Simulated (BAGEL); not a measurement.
# HF/6-31G(d) (density fitting with qzvpp-jkfit, spherical functions) run of C2H4BCl (SMILES C=CBCl)

Aim: the electronic atomisation energy of C2H4BCl at HF/6-31G* (density fitting with qzvpp-jkfit, spherical functions), from 5 runs. 

The calculation is run with BAGEL 1.2.2.

17 further runs of the same task are left out: 4 that didn't finish, 13 set aside as unsound or not needed.

## (1) The molecule

The species is C2H4BCl (8 atoms), meant as a singlet with charge 0. As SMILES, `C=CBCl`. Geometry: relaxed at PBE0-D4/def2-TZVP. This is one conformer, not always the lowest.

Bond lengths: C1–C2 1.337 Å, C2–B3 1.531 Å, B3–Cl4 1.750 Å, C1–H5 1.086 Å, C1–H6 1.086 Å, C2–H7 1.088 Å, B3–H8 1.194 Å. Angles: C1–C2–B3 119.9°, C2–B3–Cl4 121.0°, C1–C2–H7 118.9°, B3–C2–H7 121.2°, C2–C1–H5 120.8°, C2–C1–H6 122.7°, C2–B3–H8 121.9°, Cl4–B3–H8 117.1°, H5–C1–H6 116.4°.

## (2) The energy at HF/6-31G(d) (density fitting with qzvpp-jkfit, spherical functions)

job.json

```json
{ "bagel" : [

{
  "title" : "molecule",
  "basis" : "6-31gs.json",
  "df_basis" : "qzvpp-jkfit",
  "angstrom" : true,
  "geometry" : [
    { "atom" : "C", "xyz" : [    0.357400,    1.219900,   -0.260000 ] },
    { "atom" : "C", "xyz" : [    0.353800,    0.057700,    0.401100 ] },
    { "atom" : "B", "xyz" : [   -0.528600,   -1.094400,   -0.086400 ] },
    { "atom" : "Cl", "xyz" : [   -0.555100,   -2.627600,    0.756600 ] },
    { "atom" : "H", "xyz" : [   -0.259700,    1.360400,   -1.142800 ] },
    { "atom" : "H", "xyz" : [    0.965100,    2.067000,    0.044900 ] },
    { "atom" : "H", "xyz" : [    0.984000,   -0.048700,    1.281300 ] },
    { "atom" : "H", "xyz" : [   -1.225000,   -0.991500,   -1.050400 ] }
  ]
},
{ "title" : "hf" },
{ "title" : "print", "file" : "orbitals.molden", "orbitals" : true }

]}
```

The basis set 6-31G* is read from a file made from the Basis Set Exchange's data (not shown).

Launch:

```console
$ BAGEL_NUM_THREADS=1 BAGEL job.json > job.out
```

Log:

```text
* using 1 threads per process

  ===============================================================
  ===============================================================

  *** Geometry ***

  { "atom" : "C", "xyz" : [      0.675388,      2.305277,     -0.491329 ] },
  { "atom" : "C", "xyz" : [      0.668585,      0.109037,      0.757969 ] },
  { "atom" : "B", "xyz" : [     -0.998909,     -2.068116,     -0.163272 ] },
  { "atom" : "Cl", "xyz" : [     -1.048987,     -4.965444,      1.429767 ] },
  { "atom" : "H", "xyz" : [     -0.490762,      2.570783,     -2.159579 ] },
  { "atom" : "H", "xyz" : [      1.823775,      3.906064,      0.084849 ] },
  { "atom" : "H", "xyz" : [      1.859491,     -0.092030,      2.421306 ] },
  { "atom" : "H", "xyz" : [     -2.314915,     -1.873663,     -1.984968 ] },

  Number of auxiliary basis functions:      425

  Since a DF basis is specified, we compute 2- and 3-index integrals:
    o Being stored without compression. Storage requirement is 0.016 GB

  Number of basis functions:       68
  Number of electrons      :       38

    * METHOD: MOLECULE                             0.17

  *** RHF ***

  === Nuclear Repulsion ===
   121.1872739202

      * DIIS with orbital gradients will be used.

  === RHF iteration (6-31gs.json) ===
      0       -562.17179513          0.01339990           0.04
      1       -562.24153203          0.00430914           0.04
      2       -562.24832756          0.00141577           0.04
      3       -562.24916857          0.00021248           0.04
      4       -562.24919143          0.00007987           0.04
      5       -562.24919526          0.00002171           0.04
      6       -562.24919568          0.00000697           0.04
      7       -562.24919573          0.00000193           0.04
      8       -562.24919573          0.00000044           0.04
      9       -562.24919573          0.00000018           0.04
     10       -562.24919573          0.00000005           0.04
     11       -562.24919573          0.00000002           0.03
     12       -562.24919573          0.00000001           0.03
    * SCF iteration converged.

    * Permanent dipole moment:
           (   -0.222243,    -0.940190,     0.249386) a.u.

    * METHOD: HF                                   0.60

    * METHOD: PRINT                                0.01

  ===============================================================
```

Wall time 0.93 s (1 thread of Arm Neoverse V1, shared host).

## (3) The B atom

input.json

```json
{ "bagel": [

{
  "title": "molecule",
  "basis": "6-31gs.json",
  "df_basis": "qzvpp-jkfit",
  "angstrom": true,
  "geometry": [
    { "atom": "B", "xyz": [       0.000000,       0.000000,       0.000000 ] }
  ]
},

{ "title": "uhf", "nopen": 1 },

{ "title": "print", "file": "orbitals.molden", "orbitals": true }

]}
```

The basis set 6-31G* is read from a file made from the Basis Set Exchange's data (not shown).

Run the same way, it converges to -24.52197 Eh (log not shown).

## (4) The C atom at the same level

hf.json

```json
{ "bagel": [

{
  "title": "molecule",
  "basis": "6-31gs.json",
  "df_basis": "qzvpp-jkfit",
  "angstrom": true,
  "geometry": [
    { "atom": "C", "xyz": [    0.000000,    0.000000,    0.000000 ] }
  ]
},
{
  "title": "uhf",
  "nopen": 2
},
{
  "title": "print",
  "file": "orbitals.molden",
  "orbitals": true
}

]}
```

The basis set 6-31G* is read from a file made from the Basis Set Exchange's data (not shown).

Run the same way, it converges to -37.68057 Eh (log not shown).

## (5) The Cl atom

input.json

```json
{ "bagel": [

{
  "title": "molecule",
  "basis": "6-31gs.json",
  "df_basis": "qzvpp-jkfit",
  "angstrom": "true",
  "geometry": [
    { "atom": "Cl", "xyz": [       0.000000,       0.000000,       0.000000 ] }
  ]
},

{ "title": "uhf", "charge": 0, "nopen": 1 },

{ "title": "print", "file": "orbitals.molden", "orbitals": "true" }

]}
```

The basis set 6-31G* is read from a file made from the Basis Set Exchange's data (not shown).

Run the same way, it converges to -459.44651 Eh (log not shown).

## (6) The H atom, same level

calc.json

```json
{ "bagel": [

{
  "title": "molecule",
  "basis": "6-31gs.json",
  "df_basis": "qzvpp-jkfit",
  "angstrom": "true",
  "geometry": [
    { "atom": "H", "xyz": [       0.000000,       0.000000,       0.000000 ] }
  ]
},

{ "title": "uhf", "nopen": 1 },

{ "title": "print", "file": "orbitals.molden", "orbitals": "true" }

]}
```

The basis set 6-31G* is read from a file made from the Basis Set Exchange's data (not shown).

Run the same way, it converges to -0.49823 Eh (log not shown).

## (7) Results

Level: HF/6-31G* (density fitting with qzvpp-jkfit, spherical functions).

| quantity | value |
| --- | --- |
| molecule: total energy | -562.24920 Eh |
| molecule: dipole moment | 2.54 D |
| molecule: HOMO energy | -10.72 eV |
| molecule: LUMO energy | 2.00 eV |
| molecule: HOMO–LUMO gap | 12.72 eV |
| B atom: total energy | -24.52197 Eh |
| B atom: dipole moment | 0.00 D |
| B atom: ⟨S²⟩ | 0.754 |
| C atom: total energy | -37.68057 Eh |
| C atom: dipole moment | 0.00 D |
| C atom: ⟨S²⟩ | 2.005 |
| Cl atom: total energy | -459.44651 Eh |
| Cl atom: dipole moment | 0.00 D |
| Cl atom: ⟨S²⟩ | 0.755 |
| H atom: total energy | -0.49823 Eh |
| H atom: dipole moment | 0.00 D |
| H atom: ⟨S²⟩ | 0.750 |
| electronic atomisation energy | 25.215 eV |

Taking the molecule apart into free atoms costs 25.22 eV (2433 kJ/mol), before zero-point energy and without spin-orbit coupling. Hartree–Fock lacks the correlation of the bonding pairs, which as a rule makes this value much too low; in minimal bases other errors can mask that.
